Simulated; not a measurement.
# GdTa3O: from a guess to a relaxed structure, part 4 of 4

The task: take a trial cell of GdTa3O to zero force and stress.

DFT PBE, scalar-relativistic, plane waves, PAW.

## 5. Changed: xc_grid 1

File input.yaml:

```yaml
crystal:
  lattice:
    - [2.2490301488, -5.6093270618, 0.0]
    - [2.2490301488, 5.6093270618, 0.0]
    - [0.0, 0.0, 5.4718270441]
  atoms:
    - { symbol: Gd, position: [0.0, 0.0, 0.5], spin: 7.6 }
    - { symbol: Ta, position: [0.0, 0.0, 0.0] }
    - { symbol: Ta, position: [0.0, 0.5, 0.5] }
    - { symbol: Ta, position: [0.5, 0.0, 0.5] }
    - { symbol: O, position: [0.5, 0.5, 0.0] }
basis:
  ecutwfc: 420
  xc_grid: 1
kpoints:
  mp_grid: { grid: [10, 10, 8] }
hamiltonian:
  xc: pbe
scf:
  occupations: { method: gaussian, width: 0.1 }
output:
  forces: true
  eigenvalues: true
  stress: true
magnetization:
  spin_polarized: true
```

On the command line:

```bash
dft run input.yaml --threads 1 --pin off --max-ram 2560MiB --backend cpu --events-out ev --progress --plain --runs-dir out
```

The log of the run:

```text
Warning: RAYON_NUM_THREADS=1 ignored (pool sized by the plan → 1); use --threads N
Engine: dft, x86_64-unknown-linux-gnu
Pseudopotentials: kind: paw
Pseudopotential: Gd, paw, valence charge 18, recommended cutoff 420 eV (normal), Gd.paw
Pseudopotential: Ta, paw, valence charge 13, recommended cutoff 420 eV (normal), Ta.paw
Pseudopotential: O, paw, valence charge 6, recommended cutoff 420 eV (normal), O.paw
Functional definition: PBE
  parameter kappa = 0.804
  parameter beta = 0.06672455060314922
  exchange = pbe_x(kappa = kappa, mu = beta*pi^2/3)
  correlation = pbe_c(beta = beta)
Crystal: 5 atoms, lattice volume = 138.060 Å³
Basis set: ecut = 420 eV, 2707 PW (Γ)
Bands: 43, of which v1, the nominal top of the filled ones, is band 32 counted from 1 (31 counted from 0)
Symmetry: 8 space group operations
Space group: Cmmm (ITA 65), of the structure as read, at distance tolerance 5.2e-5 Å
Magnetic group: BNS 65.481 (UNI 579), of the structure as read, at distance tolerance 5.2e-5 Å
k-points: 155 of 800
Non-local potential: Gd, projectors of the file, l = 0: 3, l = 1: 2, l = 2: 2, l = 3: 3
Non-local potential: Ta, projectors of the file, l = 0: 3, l = 1: 2, l = 2: 2, l = 3: 1
Non-local potential: O, projectors of the file, l = 0: 2, l = 1: 2, l = 2: 1
PAW form: soft (Blöchl's): semilocal exchange-correlation on the pseudo side does not see the compensation charge
PAW one-centre angular grid: Gd, 590 points (default); XC on 64 Gauss nodes
PAW one-centre angular grid: Ta, 590 points (default); XC on 64 Gauss nodes
PAW one-centre angular grid: O, 110 points (default); XC on 64 Gauss nodes
Initial density: superposition of atomic densities (chi_scale 0.1, normalization cell, long waves kept (reshape's long-wave potential 0.08 eV rms))
Starting moments: Σ|m| = 7.6 μB on 1 of 5 sites
Initial wavefunctions: pseudopotential atomic-orbital guess
Functional: x = pbe(κ = 0.804, μ = 0.2195149727645171), c = pbe(β = 0.06672455060314922)
SCF iter   1: F=—  HF=-39706.608184 eV  |F-HF|=—  |Δ(HF+E_count)|=         —  Δρ=1.26e-1 (↑1.26e-1 ↓1.24e-1)  dr2=2.26e2  dr2_m=2.12e-2  M=7.066 μB ∫|m|=7.447 μB  β_m=0.30  ethr=3.10e-3  ⟨swp⟩=6.4  Hψ=52280  notcnv=0
Mixer restart at iter 1: flushing history
preconditioner: auto → Kerker (q_TF=auto, 2.394 Å⁻¹)  [metal: Δε(μ)=0.004 eV  Ē_g=4.718 eV  σ=0.100 eV  W_gap=0.02  n_scr=28 (ndim 8)  ℏωp=17.6 eV  f_vac=0.033  D(μ)=6.83/eV (n_scr^D=54)]
spin=Collinear: Kerker preconditioning applied to the charge; magnetization (m = ρ↑ − ρ↓) channel mixes plain (no charge-response kernel on spin).
SCF iter   2: F=—  HF=-39689.627327 eV  |F-HF|=—  |Δ(HF+E_count)|=    1.70e1  Δρ=4.90e-2 (↑4.87e-2 ↓4.90e-2)  dr2=2.22e1  dr2_m=1.33e-2  M=6.812 μB ∫|m|=7.224 μB  β_m=0.29  ethr=3.10e-3  ⟨swp⟩=3.9  Hψ=36339  notcnv=0  defer=766
SCF iter   3: F=—  HF=-39686.889626 eV  |F-HF|=—  |Δ(HF+E_count)|=    2.74e0  Δρ=2.25e-2 (↑2.15e-2 ↓2.25e-2)  dr2=7.25e0  dr2_m=1.55e-2  M=6.649 μB ∫|m|=7.227 μB  β_m=0.41  ethr=3.10e-3  ⟨swp⟩=3.3  Hψ=27377  notcnv=0  defer=891
SCF iter   4: F=—  HF=-39685.764736 eV  |F-HF|=—  |Δ(HF+E_count)|=    1.12e0  Δρ=1.19e-2 (↑1.13e-2 ↓1.19e-2)  dr2=2.74e0  dr2_m=1.37e-2  M=6.605 μB ∫|m|=7.202 μB  β_m=0.54  ethr=3.10e-3  ⟨swp⟩=3.2  Hψ=23203  notcnv=0  defer=831
SCF iter   5: F=—  HF=-39685.315579 eV  |F-HF|=—  |Δ(HF+E_count)|=   4.49e-1  Δρ=7.79e-3 (↑5.39e-3 ↓7.79e-3)  dr2=6.27e-1  dr2_m=1.32e-2  M=6.623 μB ∫|m|=7.291 μB  β_m=0.77  ethr=3.10e-3  ⟨swp⟩=3.4  Hψ=19283  notcnv=0  defer=809
SCF iter   6: F=—  HF=-39685.430993 eV  |F-HF|=—  |Δ(HF+E_count)|=   1.15e-1  Δρ=5.37e-3 (↑5.37e-3 ↓2.77e-3)  dr2=6.43e-2  dr2_m=1.08e-2  M=6.744 μB ∫|m|=7.500 μB  β_m=0.67  ethr=9.95e-4  ⟨swp⟩=3.7  Hψ=26966  notcnv=0  defer=803
SCF iter   7: F=—  HF=-39685.384032 eV  |F-HF|=—  |Δ(HF+E_count)|=         —  Δρ=2.62e-3 (↑2.10e-3 ↓2.62e-3)  dr2=5.55e-2  dr2_m=3.70e-4  M=6.796 μB ∫|m|=7.596 μB  β_m=0.67  ethr=1.02e-4  ⟨swp⟩=3.0  Hψ=27998  notcnv=0  defer=796
Mixer restart at iter 7: flushing history
SCF iter   8: F=—  HF=-39685.382766 eV  |F-HF|=—  |Δ(HF+E_count)|=   1.27e-3  Δρ=1.88e-3 (↑1.88e-3 ↓1.52e-3)  dr2=1.37e-2  dr2_m=3.40e-4  M=6.811 μB ∫|m|=7.605 μB  β_m=0.65  ethr=8.82e-5  ⟨swp⟩=2.3  Hψ=24690  notcnv=0  defer=794
SCF iter   9: F=—  HF=-39685.381867 eV  |F-HF|=—  |Δ(HF+E_count)|=   8.99e-4  Δρ=9.05e-4 (↑8.33e-4 ↓9.05e-4)  dr2=7.48e-3  dr2_m=3.68e-5  M=6.813 μB ∫|m|=7.608 μB  β_m=0.64  ethr=2.17e-5  ⟨swp⟩=2.1  Hψ=22441  notcnv=0  defer=778
SCF iter  10: F=—  HF=-39685.381627 eV  |F-HF|=—  |Δ(HF+E_count)|=   2.39e-4  Δρ=5.46e-4 (↑4.21e-4 ↓5.46e-4)  dr2=1.12e-3  dr2_m=5.49e-5  M=6.821 μB ∫|m|=7.613 μB  β_m=0.72  ethr=1.19e-5  ⟨swp⟩=2.0  Hψ=22352  notcnv=0  defer=779
SCF iter  11: F=—  HF=-39685.381968 eV  |F-HF|=—  |Δ(HF+E_count)|=   3.40e-4  Δρ=4.02e-4 (↑3.01e-4 ↓4.02e-4)  dr2=6.87e-4  dr2_m=1.41e-5  M=6.819 μB ∫|m|=7.616 μB  β_m=0.72  ethr=1.78e-6  ⟨swp⟩=2.0  Hψ=18146  notcnv=0  defer=773
SCF iter  12: F=—  HF=-39685.382067 eV  |F-HF|=—  |Δ(HF+E_count)|=   9.92e-5  Δρ=9.18e-5 (↑6.85e-5 ↓9.18e-5)  dr2=6.69e-5  dr2_m=3.28e-6  M=6.818 μB ∫|m|=7.618 μB  β_m=0.86  ethr=1.09e-6  ⟨swp⟩=2.0  Hψ=22050  notcnv=0  defer=773
SCF iter  13: F=—  HF=-39685.382099 eV  |F-HF|=—  |Δ(HF+E_count)|=   3.24e-5  Δρ=3.88e-5 (↑2.77e-5 ↓3.88e-5)  dr2=1.80e-5  dr2_m=3.35e-7  M=6.818 μB ∫|m|=7.621 μB  β_m=0.93  ethr=1.06e-7  ⟨swp⟩=2.0  Hψ=17515  notcnv=0  defer=773
SCF iter  14: F=—  HF=-39685.382104 eV  |F-HF|=—  |Δ(HF+E_count)|=   4.88e-6  Δρ=2.47e-5 (↑2.16e-5 ↓2.47e-5)  dr2=9.40e-6  dr2_m=1.00e-7  M=6.818 μB ∫|m|=7.623 μB  β_m=0.96  ethr=2.85e-8  ⟨swp⟩=2.0  Hψ=17990  notcnv=0  defer=773
SCF iter  15: F=—  HF=-39685.382105 eV  |F-HF|=—  |Δ(HF+E_count)|=   3.58e-7  Δρ=1.08e-5 (↑9.03e-6 ↓1.08e-5)  dr2=1.83e-6  dr2_m=1.59e-8  M=6.818 μB ∫|m|=7.623 μB  β_m=0.98  ethr=1.49e-8  ⟨swp⟩=2.0  Hψ=17328  notcnv=0  defer=773
SCF iter  16: F=—  HF=-39685.382105 eV  |F-HF|=—  |Δ(HF+E_count)|=   2.84e-7  Δρ=5.58e-6 (↑4.22e-6 ↓5.58e-6)  dr2=3.92e-7  dr2_m=2.24e-9  M=6.818 μB ∫|m|=7.623 μB  β_m=0.99  ethr=2.91e-9  ⟨swp⟩=2.1  Hψ=16059  notcnv=0  defer=773
SCF iter  17: F=—  HF=-39685.382105 eV  |F-HF|=—  |Δ(HF+E_count)|=   4.06e-8  Δρ=1.40e-6 (↑1.40e-6 ↓1.28e-6)  dr2=3.32e-8  dr2_m=5.63e-11  M=6.818 μB ∫|m|=7.623 μB  β_m=1.00  ethr=6.22e-10  ⟨swp⟩=2.0  Hψ=15780  notcnv=0  defer=773
SCF iter  18: F=-39685.382105 eV  HF=-39685.382105 eV  |F-HF|=1.71e-9  |Δ(HF+E_count)|=   2.94e-9  Δρ=6.20e-7 (↑3.98e-7 ↓6.20e-7)  dr2=2.43e-9  dr2_m=8.06e-11  M=6.818 μB ∫|m|=7.623 μB  ethr=5.27e-11  ⟨swp⟩=11.5  Hψ=60736  notcnv=0
SCF 1 converged in 18 iterations: F = -39685.382105 eV  dr2 = 2.43e-9
the search or the solves at the SCF's close seem to have found levels that the self-consistency loop had missed (the run counts 1). By its estimate they hold under 1e-12 electrons; where the run keeps them, the occupations were computed again with them
SCF converged after 18 iterations
Magnetization: 6.8184 μB (34.9092 up, 28.0908 down)
Absolute magnetization: 7.6235 μB (∫|ρ↑−ρ↓|, with the PAW one-centre terms)
Spin contamination: 0.3752 ħ² per cell (⟨S²⟩ above its minimum at these occupations)
Per-site moments (μB) at R_I (Å): [(6.865558768772924, 1.1285643278456252), (-0.19894242200202117, 0.92772493638), (0.01398453468420447, 0.92772493638), (0.01398453468420426, 0.92772493638), (0.032618300033356425, 0.92772493638)]
Free energy (F): -39685.382105 eV
Harris-Foulkes:  -39685.382105 eV  (|F-HF|=1.71e-9)
Internal energy: -39685.354155 eV  (E = F + TS)
E sigma→0 (E₀):  -39685.368130 eV
Entropy (-TS):   -0.027950 eV (-5.590 meV/atom)
Fermi energy:    9.319285 eV
--- Per-component energies (eV) ---
  E_band       = -763.869996
  E_kinetic    = 1670.352535
  E_local      = -6435.416384  (includes V_loc(G=0)·N_el)
  E_nonlocal   = 389.306639
  E_hartree    = 2519.495611
  E_xc         = -954.589588
  E_vxc        = -948.821380  (∫ρ·V_xc dr)
  E_paw        = -31797.897317  (= ΣΔE_a)
  E_vpaw       = -478.283180  (= ΣTr[D̂ρ^β])
  E_aug_tail   = 0.002737  (compensation charges beyond the density's cutoff)
  E_ewald      = -5076.608387
  E_smearing   = -0.027950  (= −TS)
  E_closure    = 0.000000  (closes the sum)
  Σ components = -39685.382105   (vs F -39685.382105, Δ=0.00e0)
--- Forces (eV/Å), atoms counted from 1 ---
  atom   1  Gd    -0.00000000     0.00000000     0.00000000
  atom   2  Ta     0.00000000     0.00000000     0.00000000
  atom   3  Ta     0.00000000     0.00000000     0.00000000
  atom   4  Ta    -0.00000000     0.00000000     0.00000000
  atom   5  O      0.00000000     0.00000000     0.00000000
  max |Σ_I F_I| component: 1.26e-29 eV/Å
--- Stress (GPa, compression-positive) ---
       -0.009420       0.000000       0.000000
        0.000000       0.006225       0.000000
        0.000000       0.000000       0.007597
  P = ⅓ Tr σ = 0.0015 GPa (0.015 kbar)
--- Band table (eV; the first three rows and the last of 310) ---
  k-point 0 ↑: bands = ["-59.5012", "-58.5984", "-57.8906", "-34.9789", "-27.4982", "-26.0089", "-25.9712", "-25.7547", "-25.2618", "-25.1777", "-24.5225", "-24.4189", "-22.3295", "-12.5557", "-12.4798", "-12.4406", "-8.4148", "4.2777", "5.4830", "5.4886", "5.4899", "5.5181", "5.5412", "5.6217", "5.6472", "5.7453", "5.8949", "5.9118", "6.1495", "6.4087", "6.6088", "7.2605", "7.3372", "8.0719", "8.4763", "8.8281", "10.3958", "10.6802", "10.8187", "11.5088", "11.6102", "11.7369", "12.2379"]
  k-point 1 ↑: bands = ["-59.5012", "-58.5984", "-57.8906", "-34.9801", "-27.4982", "-26.0089", "-25.9711", "-25.7476", "-25.2619", "-25.1777", "-24.5225", "-24.4189", "-22.3295", "-12.5565", "-12.5088", "-12.4414", "-8.4136", "4.3030", "5.4790", "5.4817", "5.4886", "5.5178", "5.5405", "5.6131", "5.6275", "5.7431", "5.8778", "5.8807", "6.1622", "6.5157", "6.5666", "7.4181", "7.4503", "8.1941", "8.6115", "8.8651", "10.3618", "10.4297", "10.4385", "11.5035", "11.7510", "12.0632", "12.1554"]
  k-point 2 ↑: bands = ["-59.5012", "-58.5984", "-57.8906", "-34.9829", "-27.4981", "-26.0088", "-25.9710", "-25.7305", "-25.2621", "-25.1778", "-24.5225", "-24.4189", "-22.3295", "-12.5783", "-12.5583", "-12.4433", "-8.4108", "4.3601", "5.4619", "5.4782", "5.4884", "5.5173", "5.5389", "5.5951", "5.6035", "5.6939", "5.8399", "5.8403", "6.1888", "6.4887", "6.7836", "7.7151", "7.7330", "8.6882", "8.9643", "8.9896", "9.7255", "10.0032", "10.2675", "11.5969", "11.8681", "12.1835", "12.2124"]
  k-point 154 ↓: bands = ["-59.6422", "-58.5883", "-57.8802", "-31.9606", "-27.4881", "-26.1778", "-26.1434", "-25.9421", "-25.2485", "-25.1417", "-24.5090", "-24.3982", "-22.3212", "-10.5768", "-10.3444", "-10.3418", "-8.3492", "5.0627", "5.8229", "6.0615", "6.2888", "6.3175", "6.4378", "7.2944", "7.8484", "9.1663", "9.2008", "9.3796", "9.5537", "9.6498", "9.7287", "9.9492", "10.2656", "10.4335", "10.6879", "10.7478", "10.7847", "11.0111", "11.2612", "11.5023", "11.8113", "12.2488", "12.3472"]
```

Wall time 3.2 min (1 thread of Intel Xeon Platinum 8259CL at 2.50GHz (Skylake/Cascade Lake), shared host); peak memory 1.4 GiB.

| run | ending | energy change | pressure (GPa) | gap (eV) | abs. moment (μB) | force (eV/Å) | cycles | time |
| --- | --- | --- | --- | --- | --- | --- | --- | --- |
| step 4 | converged | 0 | 0.0 | 0.00 | 7.62 | 0.00 | - | 12 min |
| variant | converged | 0.0 meV/atom | 0.0 | 0.00 | 7.62 | 0.00 | 18 | 3.2 min |

Changing the numerical grids leaves the energy as it was (0.0 meV/atom).

## 6. Results

The summary covers parts 1 to 4. Changes of volume or cell count from the first structure of part 1.

| quantity | value |
| --- | --- |
| symmetry at the end (tolerance 0.05 Å) | space group Cmmm (No. 65) |
| conventional cell | a = 4.498 Å, b = 11.219 Å, c = 5.472 Å, α = 90.00°, β = 90.00°, γ = 90.00° |
| volume | 27.61 Å³/atom |
| energy over the elements (uncorrected; H, N, O, F and Cl as molecules) | +1.72 eV/atom |
| gap on the mesh | none (metal) |
| total moment | 6.82 μB/cell |

The space group Cmmm (No. 65) is kept, and the volume per atom grows by 93.9 % from the first guess. The formation energy is positive, so the separate elements lie lower. No finished test with a distortion of lower symmetry is shown, so the end may be a saddle point. Spin-orbit coupling is left out for Gd, Ta. The open f shell has no Hubbard U here, which places its levels poorly. Other magnetic orders were not searched.
